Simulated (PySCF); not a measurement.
# CH5B3BrF: core binding energies at several levels of theory, part 2 of 3

PySCF 2.14.0. Atoms count from 0.

### 6 X-ray photoelectron lines: PBE, X2C

Job settings and geometry (Å):

```
{"job": {"kind": "xps", "xc": "PBE"}, "charge": 0, "multiplicity": 1}
B      1.955385     0.276989     0.942105
B      0.641440     0.535103    -0.089742
F      0.587191     1.596807    -0.899163
C     -0.584515    -0.467848    -0.132439
B     -1.706477     0.160574     0.731903
Br    -1.797502    -0.192704     2.610689
H      2.920222    -0.365416     0.590811
H      1.960205     0.668880     2.086662
H     -0.909123    -0.533625    -1.185081
H     -0.278703    -1.450129     0.259790
H     -2.527357     0.931690     0.305201
```

With the program's defaults for keys left out, this is: delta-SCF UKS PBE, pcX-2 on the ionised atom, pcseg-1 elsewhere, spin-free X2C.

Output:

```text
ground state, core basis on atom 0 (B), 153 functions
  cycle   1  E = -2813.57624710  |g| = 5.09e-01
  cycle   2  E = -2813.49460922  |g| = 8.31e-01
  cycle   3  E = -2813.63444630  |g| = 1.37e-01
  cycle   4  E = -2813.63820980  |g| = 4.12e-02
  cycle   5  E = -2813.63854491  |g| = 1.34e-02
  cycle   6  E = -2813.63859330  |g| = 2.95e-03
  cycle   7  E = -2813.63859891  |g| = 1.54e-03
  cycle   8  E = -2813.63859832  |g| = 2.49e-04
  E(ground) = -2813.64273498 Eh
hole in B 1s of atom 0
  cycle   1  E = -2806.03390740  |g| = 1.15e+00
  cycle   2  E = -2803.82608768  |g| = 2.03e+00
  cycle   3  E = -2806.24982910  |g| = 5.02e-01
  cycle   4  E = -2805.49506628  |g| = 8.50e-01
  cycle   5  E = -2806.38550415  |g| = 2.53e-01
  cycle   6  E = -2806.45116572  |g| = 1.48e-01
  cycle   7  E = -2806.32675454  |g| = 3.57e-01
  cycle   8  E = -2806.35979917  |g| = 3.02e-01
  cycle   9  E = -2806.38622945  |g| = 2.60e-01
  cycle  10  E = -2806.39309508  |g| = 2.51e-01
  cycle  11  E = -2806.37394482  |g| = 2.78e-01
  cycle  12  E = -2806.37286701  |g| = 2.80e-01
  cycle  13  E = -2806.36637284  |g| = 2.90e-01
  cycle  14  E = -2806.42226782  |g| = 2.04e-01
  cycle  15  E = -2806.40667487  |g| = 2.29e-01
  cycle  16  E = -2806.40913799  |g| = 2.27e-01
  cycle  17  E = -2806.37776203  |g| = 2.92e-01
  cycle  18  E = -2806.46821294  |g| = 1.29e-02
  cycle  19  E = -2806.45290829  |g| = 1.18e-01
  cycle  20  E = -2806.46484164  |g| = 5.79e-02
  cycle  21  E = -2806.46837509  |g| = 1.07e-02
  cycle  22  E = -2806.46847264  |g| = 4.53e-03
  cycle  23  E = -2806.46849526  |g| = 5.30e-04
  cycle  24  E = -2806.46849569  |g| = 4.47e-04
  E(ion) = -2806.47264309 Eh   <S^2> = 1.2088   hole on atom = 1.000   binding energy = 195.108 eV
ground state, core basis on atom 1 (B), 153 functions
  cycle   1  E = -2813.64476226  |g| = 5.76e-02
  cycle   2  E = -2813.64466659  |g| = 2.83e-02
  cycle   3  E = -2813.64461291  |g| = 3.42e-02
  cycle   4  E = -2813.64483370  |g| = 6.09e-03
  cycle   5  E = -2813.64484151  |g| = 5.73e-04
  cycle   6  E = -2813.64484308  |g| = 2.08e-04
  E(ground) = -2813.64877239 Eh
hole in B 1s of atom 1
  cycle   1  E = -2806.00362867  |g| = 1.18e+00
  cycle   2  E = -2800.94204268  |g| = 2.79e+00
  cycle   3  E = -2806.13407378  |g| = 6.77e-01
  cycle   4  E = -2806.31086998  |g| = 5.25e-01
  cycle   5  E = -2806.40762113  |g| = 1.82e-01
  cycle   6  E = -2806.41847338  |g| = 6.84e-02
  cycle   7  E = -2806.42158720  |g| = 3.35e-02
  cycle   8  E = -2806.42234205  |g| = 9.92e-03
  cycle   9  E = -2806.42242521  |g| = 2.80e-03
  cycle  10  E = -2806.42242647  |g| = 7.87e-04
  cycle  11  E = -2806.42242808  |g| = 3.41e-04
  E(ion) = -2806.42640284 Eh   <S^2> = 0.8231   hole on atom = 1.000   binding energy = 196.531 eV
ground state, core basis on atom 2 (F), 153 functions
  cycle   1  E = -2813.69528812  |g| = 1.41e-01
  cycle   2  E = -2813.69419154  |g| = 9.77e-02
  cycle   3  E = -2813.69414344  |g| = 1.00e-01
  cycle   4  E = -2813.69559920  |g| = 6.32e-03
  cycle   5  E = -2813.69560852  |g| = 1.44e-03
  cycle   6  E = -2813.69560855  |g| = 4.72e-04
  E(ground) = -2813.69997363 Eh
hole in F 1s of atom 2
  cycle   1  E = -2787.36052268  |g| = 2.62e+00
  cycle   2  E = -2785.85816218  |g| = 2.61e+00
  cycle   3  E = -2787.56649456  |g| = 9.48e-01
  cycle   4  E = -2788.16188562  |g| = 4.19e-01
  cycle   5  E = -2788.26282000  |g| = 1.22e-01
  cycle   6  E = -2788.27087072  |g| = 5.24e-02
  cycle   7  E = -2788.27237354  |g| = 1.68e-02
  cycle   8  E = -2788.27251274  |g| = 6.37e-03
  cycle   9  E = -2788.27253844  |g| = 1.76e-03
  cycle  10  E = -2788.27254132  |g| = 3.54e-04
  E(ion) = -2788.27673389 Eh   <S^2> = 0.7540   hole on atom = 1.000   binding energy = 691.802 eV
ground state, core basis on atom 3 (C), 153 functions
  cycle   1  E = -2813.64382043  |g| = 1.18e-01
  cycle   2  E = -2813.63894100  |g| = 1.94e-01
  cycle   3  E = -2813.64507965  |g| = 2.79e-02
  cycle   4  E = -2813.64521292  |g| = 6.31e-03
  cycle   5  E = -2813.64522188  |g| = 1.37e-03
  cycle   6  E = -2813.64522654  |g| = 2.63e-04
  E(ground) = -2813.64963671 Eh
hole in C 1s of atom 3
  cycle   1  E = -2802.44128648  |g| = 1.53e+00
  cycle   2  E = -2801.11195292  |g| = 2.19e+00
  cycle   3  E = -2802.85672334  |g| = 5.06e-01
  cycle   4  E = -2802.86804208  |g| = 4.95e-01
  cycle   5  E = -2803.00522168  |g| = 6.40e-02
  cycle   6  E = -2803.00712590  |g| = 2.01e-02
  cycle   7  E = -2803.00734419  |g| = 1.19e-02
  cycle   8  E = -2803.00739529  |g| = 2.68e-03
  cycle   9  E = -2803.00739840  |g| = 3.80e-04
  E(ion) = -2803.01179167 Eh   <S^2> = 0.7599   hole on atom = 1.000   binding energy = 289.471 eV
ground state, core basis on atom 4 (B), 153 functions
  cycle   1  E = -2813.64125321  |g| = 5.70e-02
  cycle   2  E = -2813.64110870  |g| = 2.70e-02
  cycle   3  E = -2813.64098649  |g| = 3.28e-02
  cycle   4  E = -2813.64133528  |g| = 3.81e-03
  cycle   5  E = -2813.64134165  |g| = 6.29e-04
  cycle   6  E = -2813.64134124  |g| = 1.89e-04
  E(ground) = -2813.64534924 Eh
hole in B 1s of atom 4
  cycle   1  E = -2805.99844076  |g| = 1.18e+00
  cycle   2  E = -2803.40028742  |g| = 2.31e+00
  cycle   3  E = -2806.28474371  |g| = 4.66e-01
  cycle   4  E = -2806.20021114  |g| = 5.76e-01
  cycle   5  E = -2806.40412435  |g| = 2.12e-01
  cycle   6  E = -2806.43005502  |g| = 1.11e-01
  cycle   7  E = -2806.43876173  |g| = 4.20e-02
  cycle   8  E = -2806.43913672  |g| = 2.13e-02
  cycle   9  E = -2806.43952372  |g| = 3.52e-03
  cycle  10  E = -2806.43954024  |g| = 1.69e-03
  cycle  11  E = -2806.43954350  |g| = 1.38e-03
  cycle  12  E = -2806.43954716  |g| = 7.07e-04
  cycle  13  E = -2806.43954782  |g| = 1.55e-04
  E(ion) = -2806.44363737 Eh   <S^2> = 0.8597   hole on atom = 1.000   binding energy = 195.969 eV
```

It took 37 s on 1 thread of Arm Neoverse N1, shared host; peak memory 0.56 GiB.

Binding energies by hole, beside the orbital energy of the ground state; the difference holds orbital relaxation and, for a density functional, its self-interaction error:

```csv
hole,stands for,environment,ΔSCF (eV),−ε (eV),⟨S²⟩
B1s on B0,B0,"boron bonded to B, 2 H",195.11 (doubtful),177.6,1.209
B1s on B1,B1,"boron bonded to C, B, F",196.53,178.6,0.823
F1s on F2,F2,fluorine bonded to B,691.80,661.0,0.754
C1s on C3,C3,sp3 CH2 bonded to 2 B,289.47,269.0,0.760
B1s on B4,B4,"boron bonded to C, Br, H",195.97 (doubtful),178.6,0.860
```

Doubtful: the ion did not converge, its hole moved, or its ⟨S²⟩ is well above 0.75.

### 7 X-ray photoelectron lines: HF, X2C

Settings changed since step 6:

```diff
@@ -1,2 +1,2 @@
-{"job": {"kind": "xps", "xc": "PBE"}, "charge": 0, "multiplicity": 1}
+{"job": {"kind": "xps", "xc": "HF"}, "charge": 0, "multiplicity": 1}
 B      1.955385     0.276989     0.942105
```

Level: delta-SCF UKS HF, pcX-2 on the ionised atom, pcseg-1 elsewhere, spin-free X2C.

Output:

```text
ground state, core basis on atom 0 (B), 153 functions
  cycle   1  E = -2811.18925860  |g| = 5.56e-01
  cycle   2  E = -2811.27671491  |g| = 2.89e-01
  cycle   3  E = -2811.29449254  |g| = 7.02e-02
  cycle   4  E = -2811.29634921  |g| = 1.56e-02
  cycle   5  E = -2811.29646189  |g| = 4.38e-03
  cycle   6  E = -2811.29647520  |g| = 1.58e-03
  cycle   7  E = -2811.29647771  |g| = 5.24e-04
  cycle   8  E = -2811.29647806  |g| = 1.95e-04
  E(ground) = -2811.29647806 Eh
hole in B 1s of atom 0
  cycle   1  E = -2803.68451807  |g| = 1.13e+00
  cycle   2  E = -2803.41984829  |g| = 9.80e-01
  cycle   3  E = -2803.99557664  |g| = 3.32e-01
  cycle   4  E = -2804.06275795  |g| = 9.56e-02
  cycle   5  E = -2804.07126050  |g| = 2.72e-02
  cycle   6  E = -2804.07253792  |g| = 1.01e-02
  cycle   7  E = -2804.07276230  |g| = 5.20e-03
  cycle   8  E = -2804.07281943  |g| = 2.13e-03
  cycle   9  E = -2804.07283096  |g| = 1.03e-03
  cycle  10  E = -2804.07283401  |g| = 5.63e-04
  cycle  11  E = -2804.07283520  |g| = 3.54e-04
  E(ion) = -2804.07283520 Eh   <S^2> = 0.7737   hole on atom = 1.000   binding energy = 196.565 eV
ground state, core basis on atom 1 (B), 153 functions
  cycle   1  E = -2811.30380885  |g| = 2.96e-02
  cycle   2  E = -2811.30392785  |g| = 5.46e-03
  cycle   3  E = -2811.30393336  |g| = 2.79e-03
  cycle   4  E = -2811.30393475  |g| = 4.59e-04
  E(ground) = -2811.30393475 Eh
hole in B 1s of atom 1
  cycle   1  E = -2803.64235233  |g| = 1.15e+00
  cycle   2  E = -2803.90900291  |g| = 5.13e-01
  cycle   3  E = -2804.02115381  |g| = 1.48e-01
  cycle   4  E = -2804.03057575  |g| = 3.73e-02
  cycle   5  E = -2804.03153364  |g| = 1.48e-02
  cycle   6  E = -2804.03191911  |g| = 6.27e-03
  cycle   7  E = -2804.03199283  |g| = 2.92e-03
  cycle   8  E = -2804.03200813  |g| = 1.42e-03
  cycle   9  E = -2804.03201251  |g| = 5.81e-04
  cycle  10  E = -2804.03201328  |g| = 2.52e-04
  E(ion) = -2804.03201328 Eh   <S^2> = 0.7721   hole on atom = 1.000   binding energy = 197.879 eV
ground state, core basis on atom 2 (F), 153 functions
  cycle   1  E = -2811.35895745  |g| = 3.81e-02
  cycle   2  E = -2811.35905191  |g| = 7.62e-03
  cycle   3  E = -2811.35905951  |g| = 4.23e-03
  cycle   4  E = -2811.35906193  |g| = 5.23e-04
  cycle   5  E = -2811.35906207  |g| = 1.47e-04
  E(ground) = -2811.35906207 Eh
hole in F 1s of atom 2
  cycle   1  E = -2785.03201688  |g| = 2.56e+00
  cycle   2  E = -2785.70955001  |g| = 1.14e+00
  cycle   3  E = -2785.91847962  |g| = 7.84e-02
  cycle   4  E = -2785.92006070  |g| = 1.70e-02
  cycle   5  E = -2785.92025773  |g| = 7.44e-03
  cycle   6  E = -2785.92030197  |g| = 2.25e-03
  cycle   7  E = -2785.92030670  |g| = 6.11e-04
  cycle   8  E = -2785.92030723  |g| = 2.73e-04
  E(ion) = -2785.92030723 Eh   <S^2> = 0.7606   hole on atom = 1.000   binding energy = 692.224 eV
ground state, core basis on atom 3 (C), 153 functions
  cycle   1  E = -2811.30333833  |g| = 6.50e-02
  cycle   2  E = -2811.30372188  |g| = 4.10e-02
  cycle   3  E = -2811.30397286  |g| = 2.04e-03
  cycle   4  E = -2811.30397419  |g| = 3.55e-04
  E(ground) = -2811.30397419 Eh
hole in C 1s of atom 3
  cycle   1  E = -2800.08686959  |g| = 1.50e+00
  cycle   2  E = -2800.44860295  |g| = 7.53e-01
  cycle   3  E = -2800.63760116  |g| = 1.05e-01
  cycle   4  E = -2800.64204726  |g| = 2.46e-02
  cycle   5  E = -2800.64247710  |g| = 1.45e-02
  cycle   6  E = -2800.64279479  |g| = 7.25e-03
  cycle   7  E = -2800.64291274  |g| = 2.20e-03
  cycle   8  E = -2800.64292138  |g| = 7.84e-04
  cycle   9  E = -2800.64292244  |g| = 2.92e-04
  E(ion) = -2800.64292244 Eh   <S^2> = 0.7793   hole on atom = 1.000   binding energy = 290.102 eV
ground state, core basis on atom 4 (B), 153 functions
  cycle   1  E = -2811.29970781  |g| = 2.49e-02
  cycle   2  E = -2811.29979039  |g| = 4.36e-03
  cycle   3  E = -2811.29979522  |g| = 1.67e-03
  cycle   4  E = -2811.29979603  |g| = 2.66e-04
  E(ground) = -2811.29979603 Eh
hole in B 1s of atom 4
  cycle   1  E = -2803.62561264  |g| = 1.15e+00
  cycle   2  E = -2803.77241932  |g| = 7.29e-01
  cycle   3  E = -2804.01744575  |g| = 1.84e-01
  cycle   4  E = -2804.03623622  |g| = 2.58e-02
  cycle   5  E = -2804.03732726  |g| = 1.48e-02
  cycle   6  E = -2804.03790583  |g| = 8.03e-03
  cycle   7  E = -2804.03813077  |g| = 4.29e-03
  cycle   8  E = -2804.03818784  |g| = 2.68e-03
  cycle   9  E = -2804.03821939  |g| = 1.62e-03
  cycle  10  E = -2804.03823391  |g| = 8.89e-04
  cycle  11  E = -2804.03823879  |g| = 5.15e-04
  cycle  12  E = -2804.03824043  |g| = 3.03e-04
  E(ion) = -2804.03824043 Eh   <S^2> = 0.8089   hole on atom = 1.000   binding energy = 197.597 eV
```

Wall time 47 s (1 thread of Arm Neoverse N1, shared host); peak memory 0.59 GiB.

Binding energies by hole, beside the orbital energy of the ground state; the difference holds orbital relaxation and, for a density functional, its self-interaction error:

```csv
hole,stands for,environment,ΔSCF (eV),−ε (eV),⟨S²⟩
B1s on B0,B0,"boron bonded to B, 2 H",196.57,207.1,0.774
B1s on B1,B1,"boron bonded to C, B, F",197.88,208.5,0.772
F1s on F2,F2,fluorine bonded to B,692.22,716.4,0.761
C1s on C3,C3,sp3 CH2 bonded to 2 B,290.10,305.2,0.779
B1s on B4,B4,"boron bonded to C, Br, H",197.60,208.8,0.809
```

### 8 Core-electron binding energies: SCAN, X2C

Settings changed since step 7:

```diff
@@ -1,2 +1,2 @@
-{"job": {"kind": "xps", "xc": "HF"}, "charge": 0, "multiplicity": 1}
+{"job": {"kind": "xps", "basis": "pcX-1"}, "charge": 0, "multiplicity": 1}
 B      1.955385     0.276989     0.942105
```

Method: delta-SCF UKS SCAN, pcX-1 on the ionised atom, pcseg-1 elsewhere, spin-free X2C.

Output:

```text
ground state, core basis on atom 0 (B), 132 functions
  cycle   1  E = -2814.12157960  |g| = 5.27e-01
  cycle   2  E = -2814.05958549  |g| = 7.98e-01
  cycle   3  E = -2814.17857001  |g| = 1.42e-01
  cycle   4  E = -2814.18247158  |g| = 2.84e-02
  cycle   5  E = -2814.18265499  |g| = 1.09e-02
  cycle   6  E = -2814.18268876  |g| = 2.49e-03
  cycle   7  E = -2814.18269369  |g| = 1.51e-03
  cycle   8  E = -2814.18268608  |g| = 2.77e-04
  E(ground) = -2814.32957475 Eh
hole in B 1s of atom 0
  cycle   1  E = -2806.56275466  |g| = 1.14e+00
  cycle   2  E = -2804.68455004  |g| = 1.84e+00
  cycle   3  E = -2806.77478656  |g| = 4.85e-01
  cycle   4  E = -2806.68664746  |g| = 5.55e-01
  cycle   5  E = -2806.93166604  |g| = 1.83e-01
  cycle   6  E = -2806.84631845  |g| = 3.74e-01
  cycle   7  E = -2806.88761216  |g| = 2.95e-01
  cycle   8  E = -2806.91007218  |g| = 2.57e-01
  cycle   9  E = -2806.91659668  |g| = 2.45e-01
  cycle  10  E = -2806.90485581  |g| = 2.65e-01
  cycle  11  E = -2806.90261996  |g| = 2.70e-01
  cycle  12  E = -2806.90335265  |g| = 2.68e-01
  cycle  13  E = -2806.89996268  |g| = 2.73e-01
  cycle  14  E = -2806.94861554  |g| = 1.84e-01
  cycle  15  E = -2806.93071766  |g| = 2.21e-01
  cycle  16  E = -2806.93072864  |g| = 2.09e-01
  cycle  17  E = -2806.97733544  |g| = 7.49e-02
  cycle  18  E = -2806.98249103  |g| = 9.91e-03
  cycle  19  E = -2806.98106160  |g| = 3.91e-02
  cycle  20  E = -2806.98198029  |g| = 2.42e-02
  cycle  21  E = -2806.98252891  |g| = 7.28e-03
  cycle  22  E = -2806.98257440  |g| = 1.96e-03
  cycle  23  E = -2806.98257680  |g| = 1.19e-03
  cycle  24  E = -2806.98257743  |g| = 2.15e-04
  E(ion) = -2807.12748147 Eh   <S^2> = 1.2892   hole on atom = 1.000   binding energy = 195.979 eV
ground state, core basis on atom 1 (B), 132 functions
  cycle   1  E = -2814.18266212  |g| = 2.42e-02
  cycle   2  E = -2814.18261889  |g| = 2.32e-02
  cycle   3  E = -2814.18270064  |g| = 1.04e-02
  cycle   4  E = -2814.18271761  |g| = 2.49e-03
  cycle   5  E = -2814.18271904  |g| = 3.38e-04
  E(ground) = -2814.32940290 Eh
hole in B 1s of atom 1
  cycle   1  E = -2806.52038031  |g| = 1.16e+00
  cycle   2  E = -2804.26870306  |g| = 2.04e+00
  cycle   3  E = -2806.74581635  |g| = 4.83e-01
  cycle   4  E = -2806.88662947  |g| = 2.49e-01
  cycle   5  E = -2806.91252619  |g| = 1.56e-01
  cycle   6  E = -2806.92547169  |g| = 3.11e-02
  cycle   7  E = -2806.92569119  |g| = 2.07e-02
  cycle   8  E = -2806.92591247  |g| = 9.63e-03
  cycle   9  E = -2806.92597605  |g| = 2.48e-03
  cycle  10  E = -2806.92598455  |g| = 1.74e-03
  cycle  11  E = -2806.92598916  |g| = 1.03e-03
  cycle  12  E = -2806.92599159  |g| = 1.97e-04
  E(ion) = -2807.07330916 Eh   <S^2> = 0.8287   hole on atom = 1.000   binding energy = 197.448 eV
ground state, core basis on atom 2 (F), 132 functions
  cycle   1  E = -2814.18157336  |g| = 3.36e-02
  cycle   2  E = -2814.18157103  |g| = 1.06e-02
  cycle   3  E = -2814.18157500  |g| = 9.69e-03
  cycle   4  E = -2814.18160402  |g| = 1.67e-03
  cycle   5  E = -2814.18160631  |g| = 5.47e-04
  cycle   6  E = -2814.18160263  |g| = 1.41e-04
  E(ground) = -2814.33033232 Eh
hole in F 1s of atom 2
  cycle   1  E = -2787.81744280  |g| = 2.57e+00
  cycle   2  E = -2787.31657876  |g| = 2.21e+00
  cycle   3  E = -2788.50697990  |g| = 5.25e-01
  cycle   4  E = -2788.60073545  |g| = 3.65e-01
  cycle   5  E = -2788.69495630  |g| = 9.03e-02
  cycle   6  E = -2788.69834314  |g| = 6.33e-02
  cycle   7  E = -2788.70099115  |g| = 7.26e-03
  cycle   8  E = -2788.70102331  |g| = 2.13e-03
  cycle   9  E = -2788.70102494  |g| = 4.70e-04
  E(ion) = -2788.85503784 Eh   <S^2> = 0.7559   hole on atom = 1.000   binding energy = 693.218 eV
ground state, core basis on atom 3 (C), 132 functions
  cycle   1  E = -2814.18312741  |g| = 3.72e-02
  cycle   2  E = -2814.18284843  |g| = 5.06e-02
  cycle   3  E = -2814.18338012  |g| = 5.80e-03
  cycle   4  E = -2814.18337544  |g| = 4.83e-03
  cycle   5  E = -2814.18338110  |g| = 4.94e-04
  E(ground) = -2814.32971208 Eh
hole in C 1s of atom 3
  cycle   1  E = -2802.95006074  |g| = 1.51e+00
  cycle   2  E = -2802.15780395  |g| = 1.84e+00
  cycle   3  E = -2803.41139740  |g| = 4.48e-01
  cycle   4  E = -2803.45810237  |g| = 3.35e-01
  cycle   5  E = -2803.51630153  |g| = 5.16e-02
  cycle   6  E = -2803.51729080  |g| = 1.69e-02
  cycle   7  E = -2803.51738327  |g| = 7.71e-03
  cycle   8  E = -2803.51741879  |g| = 1.70e-03
  cycle   9  E = -2803.51742083  |g| = 5.61e-04
  cycle  10  E = -2803.51741971  |g| = 2.39e-04
  E(ion) = -2803.66108595 Eh   <S^2> = 0.7652   hole on atom = 1.000   binding energy = 290.308 eV
ground state, core basis on atom 4 (B), 132 functions
  cycle   1  E = -2814.18058554  |g| = 3.44e-02
  cycle   2  E = -2814.18030163  |g| = 4.31e-02
  cycle   3  E = -2814.18080064  |g| = 8.14e-03
  cycle   4  E = -2814.18081122  |g| = 5.02e-03
  cycle   5  E = -2814.18081885  |g| = 5.93e-04
  cycle   6  E = -2814.18081830  |g| = 2.33e-04
  E(ground) = -2814.32822325 Eh
hole in B 1s of atom 4
  cycle   1  E = -2806.51648606  |g| = 1.16e+00
  cycle   2  E = -2804.34458302  |g| = 2.08e+00
  cycle   3  E = -2806.78446843  |g| = 4.74e-01
  cycle   4  E = -2806.87848061  |g| = 3.27e-01
  cycle   5  E = -2806.93481468  |g| = 1.34e-01
  cycle   6  E = -2806.94384098  |g| = 6.05e-02
  cycle   7  E = -2806.94643352  |g| = 2.72e-02
  cycle   8  E = -2806.94669399  |g| = 2.44e-02
  cycle   9  E = -2806.94719078  |g| = 1.10e-02
  cycle  10  E = -2806.94736128  |g| = 4.80e-03
  cycle  11  E = -2806.94738987  |g| = 1.95e-03
  cycle  12  E = -2806.94739407  |g| = 8.33e-04
  cycle  13  E = -2806.94739572  |g| = 3.78e-04
  E(ion) = -2807.09231383 Eh   <S^2> = 0.9694   hole on atom = 1.000   binding energy = 196.899 eV
```

Run time: 47 s. Hardware: 1 thread of Arm Neoverse N1, shared host; peak memory 0.54 GiB.

The holes in one table. −ε is the ground-state orbital energy:

```csv
hole,stands for,environment,ΔSCF (eV),−ε (eV),⟨S²⟩
B1s on B0,B0,"boron bonded to B, 2 H",195.98 (doubtful),180.4,1.289
B1s on B1,B1,"boron bonded to C, B, F",197.45,181.6,0.829
F1s on F2,F2,fluorine bonded to B,693.22,666.9,0.756
C1s on C3,C3,sp3 CH2 bonded to 2 B,290.31,273.3,0.765
B1s on B4,B4,"boron bonded to C, Br, H",196.90 (doubtful),181.6,0.969
```

Doubtful: the ion did not converge, its hole moved, or its ⟨S²⟩ is well above 0.75.

(Part 2 of 3 ends here.)
